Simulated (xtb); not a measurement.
**A xtb job on CH7GeSi− (SMILES [SiH3][CH2][GeH2-])**

Aim: a geometry optimisation of CH7GeSi−.

Program for the calculation: xtb 6.7.1.

5 further runs of the same task are left out: 1 for a known fault of the program, 4 set aside as unsound or not needed.

## (1) The structure to begin with

CH7GeSi−: 10 atoms, total charge -1, spin state singlet. SMILES: `[SiH3][CH2][GeH2-]`. Geometry: a GFN2-xTB relaxation, a rough one for these elements and not checked as a minimum. This is one conformer, not always the lowest. The run starts from this shape.

Bond lengths: Si1–C2 1.859 Å, C2–Ge3 2.107 Å, Si1–H4 1.504 Å, Si1–H5 1.470 Å, Si1–H6 1.470 Å, C2–H7 1.097 Å, C2–H8 1.097 Å, Ge3–H9 1.689 Å, Ge3–H10 1.691 Å. Some angles: Si1–C2–Ge3 117.2°, Si1–C2–H7 110.0°, Si1–C2–H8 110.0°, Ge3–C2–H7 106.7°, Ge3–C2–H8 106.6°, C2–Si1–H4 113.5°, C2–Si1–H5 114.0°, C2–Si1–H6 113.9°, C2–Ge3–H9 93.3°, C2–Ge3–H10 93.3°.

## (2) The run

File .CHRG:

```
-1
```

File .UHF:

```
0
```

File xtb.inp:

```
$opt
   maxcycle=30
$end
```

File geom.xyz:

```xyz
10

Si    -1.08851000     0.39895000    -0.41691000
C      0.16516000    -0.93314000    -0.08762000
Ge     1.96929000    -0.35058000     0.83137000
H     -2.34458000    -0.10911000    -1.07039000
H     -0.62578000     1.43681000    -1.34990000
H     -1.59168000     1.05755000     0.79775000
H     -0.27438000    -1.71276000     0.54743000
H      0.43819000    -1.43100000    -1.02677000
H      1.19126000     0.64855000     1.94946000
H      2.16103000     0.99474000    -0.17441000
```

The run is started by

```console
$ xtb geom.xyz --gbsa waterr --iterations 100 --input xtb.inp -o loose --wbo > xtb.out 2> xtb.err
```

The program printed:

```text
* xtb version 6.7.1
   ID    Z sym.   atoms
    1   14 Si     1
    2    6 C      2
    3   32 Ge     3
    4    1 H      4-10

           -------------------------------------------------
          |                Calculation Setup                |
           -------------------------------------------------

          program call               : xtb geom.xyz --gbsa waterr --iterations 100 --input xtb.inp -o loose --wbo
          coordinate file            : geom.xyz
          omp threads                :                     1

########################################################################
[ERROR] Program stopped due to fatal error
-2- Could not setup defaults
-1- solv_model_loadInternalParam: solvent: 'waterr' is not parametrized
########################################################################
```

Standard error:

```text
ERROR STOP
Error termination. Backtrace:
abnormal termination of xtb
```

Run time: 0.05 s. Hardware: 1 thread of Intel Xeon 6975P-C (Granite Rapids), shared host.

## (3) Diagnosis

The program refused the input.

The fault: the input names a solvent that the program doesn't know. 
